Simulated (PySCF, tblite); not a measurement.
**C₄H₆GeN₂O: geometry, infrared bands and NMR shifts**

Wanted: the infrared bands and NMR shifts of C₄H₆GeN₂O (`CC(=O)/C=[N]/[GeH2][C]#N`), by calculation.

Programs: tblite 0.8.0 and PySCF 2.14.0, with density-fitted response routines of our own. Each step states its level of theory. These are calculated values for one molecule in the gas phase, unless marked as measured. Atoms are numbered from 0 throughout.

### Step 1. The molecule as given

14 atoms, charge 0, multiplicity 1; geometry from: force field or distance geometry start.

Bonds of the start (Å): C0–C1 1.51, C1–O2 1.25, C1–C3 1.46, C3–N4 1.28, N4–Ge5 1.87, Ge5–C6 1.89, C6–N7 1.16, C0–H8 1.11, C0–H9 1.10, C0–H10 1.11, C3–H11 1.10, Ge5–H12 1.54, Ge5–H13 1.55.

### Step 2. Geometry optimisation with GFN2-xTB

Job settings and geometry (Å):

```
{"job": {"kind": "relax", "xc": "GFN2-xTB", "basis": "xTB"}, "charge": 0, "multiplicity": 1}
C      2.652900     0.116200     0.809900
C      1.685100     0.167900    -0.347900
O      2.118400     0.454600    -1.486700
C      0.268000    -0.128200    -0.131800
N     -0.567000    -0.100400    -1.104500
Ge    -2.383700    -0.473200    -0.871500
C     -3.122800     0.773900     0.347000
N     -3.571600     1.535100     1.100200
H      2.337200     0.848700     1.585300
H      3.668700     0.368100     0.478600
H      2.646900    -0.901100     1.251100
H     -0.079200    -0.390700     0.874900
H     -3.119600    -0.363100    -2.218700
H     -2.534100    -1.908300    -0.308000
```

Started as:

```bash
$ OMP_NUM_THREADS=1 python probes_run.py task.json out
```

One launch serves the whole session: the jobs run in the order shown.

Output:

```text
step      E/eV     max force
  0    -635.19674    3.709
  1    -635.15078    6.888
  2    -635.33644    2.712
  3    -635.33144    2.753
  4    -635.39759    0.351
  5    -635.40467    0.321
  6    -635.41727    0.597
  7    -635.42797    0.478
  8    -635.43608    0.268
  9    -635.44285    0.220
 10    -635.44880    0.276
 11    -635.45494    0.297
 12    -635.46033    0.225
 13    -635.46403    0.147
 14    -635.46681    0.149
 15    -635.46918    0.201
 16    -635.47126    0.195
 17    -635.47283    0.102
 18    -635.47383    0.090
 19    -635.47454    0.072
 20    -635.47519    0.089
 21    -635.47575    0.058
 22    -635.47621    0.060
 23    -635.47668    0.051
 24    -635.47716    0.069
 25    -635.47760    0.056
 26    -635.47799    0.072
 27    -635.47846    0.081
 28    -635.47913    0.118
 29    -635.48002    0.137
 30    -635.48090    0.106
 31    -635.48153    0.061
 32    -635.48199    0.066
 33    -635.48254    0.078
 34    -635.48328    0.103
 35    -635.48403    0.090
 36    -635.48459    0.054
 37    -635.48498    0.056
 38    -635.48535    0.060
 39    -635.48591    0.081
 40    -635.48663    0.084
 41    -635.48739    0.063
 42    -635.48813    0.078
 43    -635.48896    0.082
 44    -635.49001    0.105
 45    -635.49139    0.119
 46    -635.49273    0.099
 47    -635.49370    0.071
 48    -635.49445    0.066
 49    -635.49490    0.118
 50    -635.49561    0.087
 51    -635.49642    0.070
 52    -635.49775    0.067
 53    -635.49889    0.096
 54    -635.49999    0.092
 55    -635.50122    0.088
 56    -635.50309    0.112
 57    -635.50566    0.164
 58    -635.51133    0.247
 59    -635.51779    0.293
 60    -635.50797    0.934
 61    -635.52884    0.295
 62    -635.53166    0.213
 63    -635.53628    0.207
 64    -635.54236    0.296
 65    -635.54741    0.225
 66    -635.55818    0.432
 67    -635.56446    0.283
 68    -635.56857    0.194
 69    -635.56991    0.148
 70    -635.57115    0.112
 71    -635.57309    0.111
 72    -635.57459    0.094
 73    -635.57613    0.102
 74    -635.57697    0.072
 75    -635.57747    0.067
 76    -635.57794    0.062
 77    -635.57855    0.064
 78    -635.57901    0.049
 79    -635.57937    0.044
 80    -635.57964    0.040
 81    -635.57985    0.041
 82    -635.58009    0.036
 83    -635.58028    0.041
 84    -635.58042    0.029
 85    -635.58052    0.026
 86    -635.58061    0.026
 87    -635.58074    0.033
 88    -635.58100    0.059
 89    -635.58144    0.080
 90    -635.58204    0.077
 91    -635.58261    0.064
 92    -635.58298    0.039
 93    -635.58317    0.035
 94    -635.58337    0.041
 95    -635.58368    0.054
 96    -635.58412    0.064
 97    -635.58469    0.068
 98    -635.58533    0.054
 99    -635.58598    0.065
100    -635.58657    0.052
101    -635.58703    0.058
102    -635.58731    0.064
103    -635.58757    0.044
104    -635.58784    0.039
105    -635.58827    0.043
106    -635.58878    0.049
107    -635.58935    0.061
108    -635.58990    0.076
109    -635.59025    0.069
110    -635.59050    0.054
111    -635.59079    0.034
112    -635.59097    0.027
113    -635.59103    0.020
114    -635.59108    0.019
115    -635.59114    0.023
116    -635.59122    0.022
117    -635.59127    0.016
118    -635.59128    0.005
```

Step by step: (not every step is listed) (the energy doesn't fall at every step)

```tsv
step	energy from step 0 (eV)	largest force (eV/Å)
0	0.0000	3.7089
1	0.0460	6.8883
2	-0.1397	2.7117
3	-0.1347	2.7533
4	-0.2009	0.3508
5	-0.2079	0.3207
6	-0.2205	0.5971
7	-0.2312	0.4778
8	-0.2393	0.2679
18	-0.2771	0.0897
28	-0.2824	0.1181
38	-0.2886	0.0604
48	-0.2977	0.0662
58	-0.3146	0.2469
68	-0.3718	0.1941
78	-0.3823	0.0493
88	-0.3843	0.0586
98	-0.3886	0.0544
108	-0.3932	0.0763
113	-0.3943	0.0202
114	-0.3943	0.0187
115	-0.3944	0.0233
116	-0.3945	0.0219
117	-0.3945	0.0158
118	-0.3945	0.0055
```

Close pairs (by a distance rule), those that changed most:

```tsv
bond	before (Å)	after (Å)	change (Å)
N4–Ge5	1.869	1.813	-0.056
Ge5–H13	1.549	1.494	-0.055
C1–O2	1.252	1.201	-0.051
Ge5–H12	1.539	1.492	-0.047
C1–C3	1.464	1.506	+0.043
Ge5–C6	1.894	1.927	+0.033
C3–N4	1.282	1.253	-0.029
C0–H8	1.112	1.089	-0.024
```

The end geometry stands in the next job.

### Step 3. Infrared spectrum with GFN2-xTB

Job settings and geometry (Å):

```
{"job": {"kind": "ir", "xc": "GFN2-xTB", "basis": "xTB"}, "charge": 0, "multiplicity": 1}
C      2.544272     0.003730     0.809556
C      1.758299     0.173228    -0.464276
O      2.246834     0.244309    -1.558578
C      0.274636     0.263850    -0.220164
N     -0.529749    -0.421438    -0.894329
Ge    -2.335926    -0.575694    -0.855590
C     -3.141883     0.464667     0.552290
N     -3.533369     1.105792     1.416725
H      2.459147     0.911354     1.405033
H      3.590207    -0.180671     0.580486
H      2.138841    -0.820895     1.392555
H     -0.011871     0.943226     0.595476
H     -2.835674    -0.091973    -2.175332
H     -2.624443    -2.019958    -0.606017
```

Output:

```text
mode    cm-1     km/mol
  1      -7.2      5.30
  2      39.3      8.23
  3      70.3      7.66
  4      99.5      0.67
  5     135.9      6.80
  6     151.4     13.78
  7     220.6      8.38
  8     243.7      6.40
  9     313.0      9.48
 10     359.6     25.31
 11     434.9     35.98
 12     455.7     23.87
 13     502.2     42.80
 14     525.3     20.05
 15     626.7      3.47
 16     659.2     30.73
 17     687.4    241.06
 18     780.3    160.27
 19     833.1      2.42
 20     866.4      7.74
 21     980.4     19.33
 22     993.3     16.32
 23    1143.9    137.30
 24    1304.1     10.27
 25    1359.3     36.25
 26    1443.1     12.74
 27    1448.9     12.58
 28    1710.4     59.36
 29    1777.3    293.83
 30    2025.6    178.28
 31    2072.4    345.74
 32    2328.6     41.30
 33    2805.0     54.00
 34    3020.0      4.72
 35    3030.6      4.14
 36    3060.8      8.05
```

The strongest bands and the atoms that carry them (share of the mass-weighted mode):

```tsv
cm⁻¹	km/mol	atoms
687	241.1	H13 33 %, N4 20 %, H12 19 %
780	160.3	H13 49 %, H12 48 %
1144	137.3	C1 51 %, H9 20 %, C0 14 %
1710	59.4	C3 53 %, N4 46 %
1777	293.8	C1 61 %, O2 38 %
2026	178.3	H13 63 %, H12 36 %
2072	345.7	H12 62 %, H13 36 %
2805	54.0	H11 93 %
```

### Step 4. NMR shieldings: PBE0/pcSseg-1

Same as in step 3 but for these lines:

```diff
@@ -1,2 +1,2 @@
-{"job": {"kind": "ir", "xc": "GFN2-xTB", "basis": "xTB"}, "charge": 0, "multiplicity": 1}
+{"job": {"kind": "nmr", "xc": "PBE0", "basis": "pcSseg-1"}, "charge": 0, "multiplicity": 1}
 C      2.544272     0.003730     0.809556
```

Method: GIAO PBE0/pcSseg-1 NMR shielding, non-relativistic, gas phase.

Output:

```text
coarse grid: 58392 points
cycle   1  E = -2416.5930604266  dE =  4.807e-01  |g| = 1.241e+00  |ddm| = 3.659e+00
cycle   2  E = -2415.9522707287  dE =  6.408e-01  |g| = 2.159e+00  |ddm| = 2.867e+00
cycle   3  E = -2416.7740361908  dE = -8.218e-01  |g| = 4.316e-01  |ddm| = 2.345e+00
cycle   4  E = -2416.8060269176  dE = -3.199e-02  |g| = 1.000e-01  |ddm| = 3.147e-01
cycle   5  E = -2416.8069150463  dE = -8.881e-04  |g| = 5.262e-02  |ddm| = 7.073e-02
cycle   6  E = -2416.8074816953  dE = -5.666e-04  |g| = 9.528e-03  |ddm| = 3.492e-02
cycle   7  E = -2416.8074979580  dE = -1.626e-05  |g| = 2.938e-03  |ddm| = 7.637e-03
cycle   8  E = -2416.8074996930  dE = -1.735e-06  |g| = 9.207e-04  |ddm| = 2.876e-03
final grid: 123296 points
cycle   9  E = -2416.8074815884  dE =  5.271e-07  |g| = 1.858e-03  |ddm| = 2.366e-03
cycle  10  E = -2416.8074790341  dE =  2.554e-06  |g| = 3.941e-03  |ddm| = 3.985e-03
cycle  11  E = -2416.8074823276  dE = -3.293e-06  |g| = 1.643e-04  |ddm| = 2.673e-03
cycle  12  E = -2416.8074823331  dE = -5.544e-09  |g| = 4.622e-05  |ddm| = 1.358e-04
cycle  13  E = -2416.8074823336  dE = -4.447e-10  |g| = 9.833e-06  |ddm| = 3.333e-05
converged SCF energy = -2416.8074823336

GIAO shielding tensors (ppm)
atom      isotropic    diamagn.    paramagn.     s11        s22        s33       span
  0 C      156.113     254.019     -97.905    132.161    148.371    187.809     55.648
  1 C      -17.050     249.331    -266.381   -107.133    -37.680     93.664    200.797
  2 O     -372.659     396.929    -769.588  -1041.564   -414.159    337.745   1379.309
  3 C        3.437     259.408    -255.971    -86.995    -14.758    112.064    199.059
  4 N     -143.346     331.291    -474.636   -572.169   -121.159    263.291    835.460
  5 Ge    1480.176    2754.732   -1274.557   1412.256   1439.873   1588.397    176.141
  6 C       67.602     265.050    -197.449    -45.274    -42.279    290.359    335.633
  7 N      -98.917     337.786    -436.702   -302.823   -294.231    300.304    603.127
  8 H       29.156      30.000      -0.844     26.213     28.090     33.165      6.952
  9 H       29.360      27.910       1.450     26.559     27.593     33.928      7.369
 10 H       29.339      30.955      -1.616     26.509     29.202     32.306      5.797
 11 H       22.448      35.224     -12.776     20.082     21.378     25.885      5.803
 12 H       26.567      27.203      -0.637     20.265     21.657     37.779     17.514
 13 H       26.494      27.598      -1.103     20.428     21.670     37.385     16.958
```

Wall time 67 s (1 thread of Arm Neoverse N1, shared host); peak memory 0.78 GiB.

The references, computed at this level on geometries of the same kind, shield at (ppm): 1H TMS 31.72, 13C TMS 186.9, 15N NH3 267.7, 17O H2O 336.1, 73Ge GeMe4 1331. Their shielding less the atom's gives the shift. The references are single molecules in the gas phase, so shifts against H2O, NH3, PH3, H3PO4 or CFCl3 are not on the usual liquid scales and can be off by tens of ppm. Atoms listed in one row are averaged.

```tsv
atoms	environment	σ (ppm)	δ (ppm)
C1	ketone carbonyl carbon	-17.1	204.0
C3	C=N carbon	3.4	183.5
C6	nitrile carbon	67.6	119.3
C0	methyl carbon α to a carbonyl	156.1	30.8
H11	hydrogen on a C=N carbon	22.45	9.27
H12, H13	hydrogen on a germanium bonded to C, N	26.53	5.19
H8, H9, H10	hydrogen on a methyl carbon α to a carbonyl	29.28	2.43
O2	ketone oxygen	-372.7	708.7
N4	imine nitrogen	-143.3	411.1
N7	nitrile nitrogen	-98.9	366.6
Ge5	germanium bonded to C, N, 2 H	1480	-149
```

Charges from the same density, by scheme (e):

```tsv
atoms	Mulliken	IAO	Hirshfeld	ESP fit
C0	-0.30	-0.49	-0.12	-0.50
C1	0.22	0.38	0.17	0.56
O2	-0.32	-0.37	-0.21	-0.46
C3	0.10	0.01	0.05	0.23
N4	-0.59	-0.46	-0.22	-0.50
Ge5	0.72	0.79	0.44	0.44
C6	-0.21	-0.16	-0.04	0.15
N7	-0.22	-0.19	-0.20	-0.38
```

Mayer bond orders: C0–C1 1.00, C1–O2 2.08, C1–C3 0.87, C3–N4 1.90, N4–Ge5 0.91, Ge5–C6 0.74, C6–N7 2.95.

Orbitals, density, ELF and potential are computed afterwards from the orbital file.

Frontier orbitals at PBE0/pcSseg-1, with the share of their density that lies nearest to each atom:

```tsv
orbital	energy (eV)	lies on
HOMO	-7.30	O2 32 %; N4 30 %; H11 8 %
LUMO	-2.15	N4 25 %; C3 23 %; C1 18 %
```

ELF in a plane through or near 6 of the atoms.

Ten even steps from ' ' (0.00) to '@' (1.00):
```
                                                        
                                                        
                                      --++**==..        
                                    --%%@@@@%%**..      
                                  ..==%%@@@@@@##::      
            ==%%@@++      ..      ::==##....##**::      
          ..%%@@@@@@..  --@@%%    ::++%%%%####==::      
          ..%%@@@@@@..  %%@@@@--  ..**==--++**==::      
        ....==%%@@**    %%@@@@--    ++##==****==..      
      ..##%%##++++##==++**--++::..::--**##**--..        
      ::%%@@%%==**##::@@**********++....::::..          
        ====..  ::::==**##++%%++##++..::--**==..        
              ..==%%##==..::######==::==%%@@@@++        
            ::**%%####==  ..%%%%**..::@@@@@@@@##..      
            ::++####**++    ****--  ..@@@@@@@@++        
              ..::----::      ..      ==##**--          
                                                        
                                                        
                                                        
                                                        
```
The map spans 12.5 Å across and 9.7 Å up, centred on the molecule. Atoms in the plane (x, y in Å): C1 (-1.7, -0.6), C3 (-0.3, -0.1), C6 (3.0, 1.2), N7 (3.2, 2.3), H8 (-2.7, 1.3), H11 (-0.1, 0.9).

On the surface of density 0.002 e/bohr³ the electrostatic potential runs from -1.56 V near N7 to 1.69 V near H13.

### Step 5. What came out

| quantity | value |
| --- | --- |
| strongest single infrared mode (GFN2-xTB) | 2072 cm⁻¹, 346 km/mol |
| zero-point energy (GFN2-xTB) | 55.0 kcal/mol |
| 13C shifts against TMS (PBE0/pcSseg-1) | 204.0, 183.5, 119.3, 30.8 ppm |
| 1H shifts against TMS (PBE0/pcSseg-1, means over atoms taken as alike) | 9.27, 5.19, 2.43 ppm |
| 17O shifts against H2O (PBE0/pcSseg-1) | 708.7 ppm |
| 15N shifts against NH3 (PBE0/pcSseg-1) | 411.1, 366.6 ppm |
| 73Ge shifts against GeMe4 (PBE0/pcSseg-1) | -149 ppm |
| surface potential, least and greatest | -1.56 V and 1.69 V |

In words: Over 118 steps the energy fell by 0.395 eV; of the close pairs, N4–Ge5 changed most, 1.869 to 1.813 Å. The lowest mode is slightly imaginary (7i cm⁻¹), a soft motion within the noise of the Hessian, so the minimum is not strictly shown. The strongest single mode, at 2072 cm⁻¹, moves mainly H12 and H13. GFN2-xTB is a fitted tight-binding method: band positions and strengths are rough. Its intensities can rank the bands wrongly. The most deshielded carbon is C1 (ketone carbonyl carbon), at 204.0 ppm: low-lying n→π* states of the double bond to the heteroatom give a large paramagnetic term (-266 ppm). At PBE0/pcSseg-1: The largest span, 1379 ppm, is at O2, where the paramagnetic term is -770 ppm. At PBE0/pcSseg-1, counted by nearest atom on the grid, the HOMO lies on O2 32 %; N4 30 %, the LUMO on N4 25 %; C3 23 %. Spin-orbit coupling is left out, which matters for shieldings and couplings at and beside the heavy atoms.
